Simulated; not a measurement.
# Ca3SnO: the cost of one run

Method: DFT PBE, scalar-relativistic, plane waves, PAW.

1 further run of the same task is left out (it didn't finish).

**1. The system as given**

It takes space group Pm-3m (No. 221, cubic). Conventional cell: a = 4.845 Å, b = 4.845 Å, c = 4.845 Å, α = 90.00°, β = 90.00°, γ = 90.00°. Ca (site symmetry 4/mmm) is surrounded by 2 O at 2.42 Å. Sn (site symmetry m-3m) is surrounded by 12 Ca at 3.43 Å. O (site symmetry m-3m) has 6 Ca at 2.42 Å as nearest neighbours.

Coordinates:

```xyz
5
Lattice="4.8448 0.0000 0.0000 0.0000 4.8448 0.0000 0.0000 0.0000 4.8448" Properties=species:S:1:pos:R:3 pbc="T T T"
Ca    0.0000    2.4224    2.4224
Ca    2.4224    2.4224    0.0000
Ca    2.4224    0.0000    2.4224
Sn    0.0000    0.0000    0.0000
O     2.4224    2.4224    2.4224
```

It is the end of an earlier relaxation with the same method, from a database cell with other species swapped in; it needn't be the stable form of this composition. At a tolerance of 0.05 Å it has space group Pm-3m (No. 221); it has 22.74 Å³/atom, an uncorrected energy of -1.62 eV/atom over the elements.

**2. Static run: bands, density of states and charges**

Input file input.yaml:

```yaml
crystal:
  lattice:
    - [4.8447664336, 0.0, 0.0]
    - [0.0, 4.8447664336, 0.0]
    - [0.0, 0.0, 4.8447664336]
  atoms:
    - { symbol: Ca, position: [0.0, 0.5, 0.5] }
    - { symbol: Ca, position: [0.5, 0.5, 0.0] }
    - { symbol: Ca, position: [0.5, 0.0, 0.5] }
    - { symbol: Sn, position: [0.0, 0.0, 0.0] }
    - { symbol: O, position: [0.5, 0.5, 0.5] }
basis:
  ecutwfc: 420
kpoints:
  mp_grid: { grid: [8, 8, 8] }
  band_path:
    path:
      - [[0.0, 0.0, 0.0], [0.0, 0.5, 0.0], [0.5, 0.5, 0.0], [0.0, 0.0, 0.0], [0.5, 0.5, 0.5], [0.0, 0.5, 0.0]]
      - [[0.5, 0.5, 0.5], [0.5, 0.5, 0.0]]
    npoints: 14
hamiltonian:
  xc: pbe
scf:
  occupations: { method: gaussian, width: 0.1 }
  n_extra_bands: 12
output:
  forces: true
  stress: true
  eigenvalues: true
  populations: true
  dos: { projected: true, de: 0.02, nscf_kmesh: { grid: [10, 10, 10] } }
  bader: true
```

Started as:

```
$ dft run input.yaml --threads 1 --pin off --max-ram 2560MiB --backend cpu --events-out ev --progress --plain --runs-dir out
```

Q: Estimate wall time and peak memory on 1 thread of Arm Neoverse V2, shared host.

About 47 s, with a peak of 0.47 GiB.
